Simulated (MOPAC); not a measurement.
# CH2BrFO2Si (SMILES O=CO[SiH](F)Br): MNDO

Aim: the adiabatic ionisation energy of CH2BrFO2Si at MNDO, from 2 runs. 

Program for the calculation: MOPAC 23.2.5.

3 further runs of the same task are left out: 1 that didn't finish, 2 set aside as unsound or not needed.

## Step 1: The structure to begin with

The species is CH2BrFO2Si (8 atoms), meant as a singlet with charge 0. As SMILES, `O=CO[SiH](F)Br`. All atoms were displaced at random from a relaxed shape. The run starts from this shape.

Bond lengths: O1–C2 1.202 Å, C2–O3 1.338 Å, O3–Si4 1.652 Å, Si4–F5 1.573 Å, Si4–Br6 2.206 Å, C2–H7 1.100 Å, Si4–H8 1.473 Å. Angles: O1–C2–O3 123.4°, C2–O3–Si4 122.4°, O3–Si4–F5 104.4°, O3–Si4–Br6 111.0°, F5–Si4–Br6 108.0°, O1–C2–H7 124.4°, O3–C2–H7 112.2°, O3–Si4–H8 112.0°, F5–Si4–H8 110.4°, Br6–Si4–H8 110.8°.

## Step 2: A structure relaxation at MNDO

Contents of mol.mop:

```
MNDO GNORM=0.01 SINGLET MULLIK PRECISE DISP EF CYCLES=300 AUX(PRECISION=9) THREADS=1
job CH2BrFO2Si
O=CO[SiH](F)Br
O     -0.073730 1    -1.387560 1     1.335236 1
C      0.912396 1    -0.952557 1     0.802839 1
O      0.879241 1    -0.032850 1    -0.168010 1
Si    -0.534526 1     0.604364 1    -0.737186 1
F     -0.101626 1     1.482634 1    -1.968107 1
Br    -1.458920 1     1.935524 1     0.759343 1
H      1.939371 1    -1.263042 1     1.046652 1
H     -1.479472 1    -0.443346 1    -1.161304 1
```

Run with:

```console
$ mopac mol.mop
```

mol.out:

```text
MOPAC v23.2.5
MNDO CALCULATION RESULTS
[...]
 *  GNORM      - EXIT WHEN GRADIENT NORM DROPS BELOW 0.010
[...]
           Empirical Formula: C H2 O2 Si F Br  =     8 atoms
      MOLECULAR POINT GROUP   :   C1
[...]
 CYCLE:     1 TIME:   0.016 TIME LEFT:  2.00D  GRAD.:   128.450 HEAT: -218.3964
[...]
 CYCLE:    50 TIME:   0.008 TIME LEFT:  2.00D  GRAD.:     0.007 HEAT: -226.0433
[...]
     SCF FIELD WAS ACHIEVED
[...]
                              SUM =       -226.04333 KCAL/MOL = FINAL HEAT OF FORMATION
          TOTAL ENERGY            =      -1719.83037 EV
          ELECTRONIC ENERGY       =      -4542.98002 EV
          CORE-CORE REPULSION     =       2823.14965 EV
          COSMO AREA              =        139.21 SQUARE ANGSTROMS
          COSMO VOLUME            =        130.60 CUBIC ANGSTROMS
          GRADIENT NORM           =          0.00710          =       0.00251 PER ATOM
          IONIZATION POTENTIAL    =         11.746073 EV
          HOMO LUMO ENERGIES (EV) =        -11.746 -0.723
          NO. OF FILLED LEVELS    =         18
          MOLECULAR WEIGHT        =        173.0135         POINT GROUP:  C1
[...]
                             CARTESIAN COORDINATES
   1    O        0.194337485    -1.855734442     1.125834055
   2    C        1.044820641    -1.019063475     0.841284403
   3    O        0.691314457    -0.007433619     0.043069875
   4   Si       -0.645138491     0.635526065    -0.691549730
   5    F       -0.013615077     1.336841016    -1.962416278
   6   Br       -1.523814442     2.161191117     0.684836864
   7    H        2.101183344    -0.996382645     1.163754302
   8    H       -1.638127315    -0.257192877    -1.020030200
           Empirical Formula: C H2 O2 Si F Br  =     8 atoms
      MOLECULAR POINT GROUP   :   C1
[...]
              NET ATOMIC CHARGES AND DIPOLE CONTRIBUTIONS
  ATOM NO.   TYPE          CHARGE      No. of ELECS.   s-Pop       p-Pop
    1          O          -0.377616        6.3776     1.88883     4.48878
    2          C           0.441200        3.5588     1.22195     2.33685
    3          O          -0.666659        6.6667     1.77446     4.89220
    4         Si           1.696376        2.3036     0.93920     1.36443
    5          F          -0.492135        7.4921     1.86381     5.62833
    6         Br          -0.452862        7.4529     1.99237     5.46050
    7          H           0.109326        0.8907     0.89067
    8          H          -0.257630        1.2576     1.25763
 DIPOLE           X         Y         Z       TOTAL
 POINT-CHG.     0.869    -1.658    -1.009     2.126
 HYBRID         0.641     0.193    -0.177     0.693
 SUM            1.510    -1.465    -1.187     2.415
[...]
 * JOB ENDED NORMALLY *
[...]
```

It took 0.26 s on 1 thread of Arm Neoverse N1, shared host.

Step by step:

```
step  energy from the first frame kept (eV)  largest force (eV/Å)
   0                                 0.0000                3.6182
   2                                -0.1914                1.0819
   4                                -0.2332                0.5245
   6                                -0.2414                0.6728
   8                                -0.2666                0.3328
  10                                -0.2942                0.2651
  12                                -0.3175                0.6519
  14                                -0.3211                0.0672
  16                                -0.3218                0.0429
  18                                -0.3227                0.0510
  20                                -0.3244                0.1121
  22                                -0.3266                0.0949
  24                                -0.3283                0.0628
  26                                -0.3294                0.1148
  28                                -0.3303                0.0893
  30                                -0.3306                0.0542
  32                                -0.3308                0.0269
  34                                -0.3312                0.1129
  36                                -0.3315                0.0109
  38                                -0.3316                0.0317
  40                                -0.3316                0.0057
  42                                -0.3316                0.0031
  44                                -0.3316                0.0035
  46                                -0.3316                0.0008
  48                                -0.3316                0.0003
  49                                -0.3316                0.0002
```

After the run. Bond lengths: O1–C2 1.227 Å, C2–O3 1.336 Å, O3–Si4 1.655 Å, Si4–F5 1.583 Å, Si4–Br6 2.235 Å, C2–H7 1.105 Å, Si4–H8 1.375 Å. Angles: O1–C2–O3 118.1°, C2–O3–Si4 140.6°, O3–Si4–F5 101.9°, O3–Si4–Br6 108.0°, F5–Si4–Br6 110.4°, O1–C2–H7 127.5°, O3–C2–H7 114.3°, O3–Si4–H8 115.9°, F5–Si4–H8 112.6°, Br6–Si4–H8 107.8°.

## Step 3: The doublet cation: a structure relaxation at MNDO

Contents of run.mop:

```
GNORM=0.05 CYCLES=300 DISP CHARGE=1 MNDO AUX(PRECISION=6) THREADS=1


O      0.194337 1    -1.855734 1     1.125834 1
C      1.044821 1    -1.019063 1     0.841284 1
O      0.691314 1    -0.007434 1     0.043070 1
Si    -0.645138 1     0.635526 1    -0.691550 1
F     -0.013615 1     1.336841 1    -1.962416 1
Br    -1.523814 1     2.161191 1     0.684837 1
H      2.101183 1    -0.996383 1     1.163754 1
H     -1.638127 1    -0.257193 1    -1.020030 1
```

Run with:

```console
$ mopac run.mop
```

run.out, shortened:

```text
MOPAC v23.2.5
MNDO CALCULATION RESULTS
[...]
 *  GNORM      - EXIT WHEN GRADIENT NORM DROPS BELOW 0.050
[...]
           Empirical Formula: C H2 O2 Si F Br  =     8 atoms
      MOLECULAR POINT GROUP   :   C1
[...]
 CYCLE:     1 TIME:   0.039 TIME LEFT:  2.00D  GRAD.:   155.013 HEAT:  29.85968
[...]
 CYCLE:   197 TIME:   0.000 TIME LEFT:  2.00D  GRAD.:     0.072 HEAT:  10.15897
[...]
     SCF FIELD WAS ACHIEVED
[...]
                              SUM =         10.15897 KCAL/MOL = FINAL HEAT OF FORMATION
          TOTAL ENERGY            =      -1709.58767 EV
          ELECTRONIC ENERGY       =      -4480.87393 EV
          CORE-CORE REPULSION     =       2771.28626 EV
          COSMO AREA              =        144.48 SQUARE ANGSTROMS
          COSMO VOLUME            =        138.83 CUBIC ANGSTROMS
          GRADIENT NORM           =          0.07174          =       0.02536 PER ATOM
          IONIZATION POTENTIAL    =         16.557842 EV
          ALPHA SOMO LUMO (EV)    =        -16.562 -6.115
          BETA  SOMO LUMO (EV)    =        -16.558 -8.090
          NO. OF ALPHA ELECTRONS  =         18
          NO. OF BETA  ELECTRONS  =         17
          MOLECULAR WEIGHT        =        173.0135         POINT GROUP:  C1
[...]
                             CARTESIAN COORDINATES
[...]
              NET ATOMIC CHARGES AND DIPOLE CONTRIBUTIONS
  ATOM NO.   TYPE          CHARGE      No. of ELECS.   s-Pop       p-Pop
    1          O          -0.309304        6.3093     1.88696     4.42235
    2          C           0.459530        3.5405     1.24039     2.30008
    3          O          -0.698964        6.6990     1.76389     4.93507
    4         Si           1.863532        2.1365     0.94266     1.19381
    5          F          -0.450517        7.4505     1.85469     5.59582
    6         Br           0.084546        6.9155     1.99918     4.91628
    7          H           0.171236        0.8288     0.82876
    8          H          -0.120059        1.1201     1.12006
 DIPOLE           X         Y         Z       TOTAL
 POINT-CHG.     0.373    -3.949    -4.063     5.678
 HYBRID         0.679     0.363    -0.197     0.795
 SUM            1.052    -3.586    -4.260     5.667
[...]
                    (S**2)  =    0.750629
[...]
 * JOB ENDED NORMALLY *
[...]
```

It took 1.6 s on 1 thread of Arm Neoverse N1, shared host.

Step by step:

| step | energy from the first frame kept (eV) | largest force (eV/Å) |
| --- | --- | --- |
| 0 | 0.0000 | 5.1248 |
| 8 | -0.8134 | 0.4499 |
| 16 | -0.8400 | 0.0459 |
| 24 | -0.8453 | 0.0081 |
| 32 | -0.8472 | 0.0790 |
| 40 | -0.8488 | 0.0415 |
| 48 | -0.8494 | 0.1281 |
| 56 | -0.8500 | 0.1649 |
| 64 | -0.8512 | 0.3314 |
| 72 | -0.8524 | 0.0260 |
| 80 | -0.8531 | 0.1713 |
| 88 | -0.8535 | 0.0209 |
| 96 | -0.8536 | 0.0361 |
| 104 | -0.8537 | 0.0169 |
| 112 | -0.8538 | 0.0256 |
| 120 | -0.8533 | 0.3100 |
| 128 | -0.8541 | 0.0162 |
| 136 | -0.8541 | 0.0081 |
| 144 | -0.8542 | 0.0152 |
| 152 | -0.8539 | 0.2064 |
| 160 | -0.8543 | 0.0146 |
| 168 | -0.8539 | 0.0590 |
| 176 | -0.8543 | 0.0039 |
| 184 | -0.8543 | 0.0021 |
| 192 | -0.8543 | 0.0045 |
| 196 | -0.8543 | 0.0017 |

After the run. Bond lengths: O1–C2 1.218 Å, C2–O3 1.367 Å, O3–Si4 1.595 Å, Si4–F5 1.554 Å, C2–H7 1.102 Å, Si4–H8 1.364 Å. Angles: O1–C2–O3 114.3°, C2–O3–Si4 146.0°, O3–Si4–F5 107.5°, O1–C2–H7 131.6°, O3–C2–H7 114.1°, O3–Si4–H8 126.6°, F5–Si4–H8 123.3°. A long bond or contact: Si4–Br6 2.824 Å.

## Step 4: Outcome

At MNDO:

| quantity | value |
| --- | --- |
| run 1, MNDO: total energy at the end | -63.20260 Eh |
| run 1, MNDO: dipole moment | 2.42 D |
| run 1, MNDO: HOMO energy | -11.75 eV |
| run 1, MNDO: LUMO energy | -0.72 eV |
| run 1, MNDO: HOMO–LUMO gap | 11.02 eV |
| run 1, MNDO: heat of formation | -226.0 kcal/mol |
| doublet cation: total energy at the end | -62.82619 Eh |
| doublet cation: HOMO energy (over α and β) | -16.56 eV |
| doublet cation: LUMO energy (over α and β) | -8.09 eV |
| doublet cation: heat of formation | 10.2 kcal/mol |
| doublet cation: ⟨S²⟩ | 0.751 |
| adiabatic ionisation energy (to the doublet cation, no zero-point term) | 10.243 eV |

**Reading.** The adiabatic ionisation energy (to the doublet cation, no zero-point term) is 10.24 eV (988 kJ/mol). The optimisation (run 1, MNDO) took 49 steps and changed the energy by -0.332 eV. The optimisation (doublet cation) took 196 steps and changed the energy by -0.854 eV.
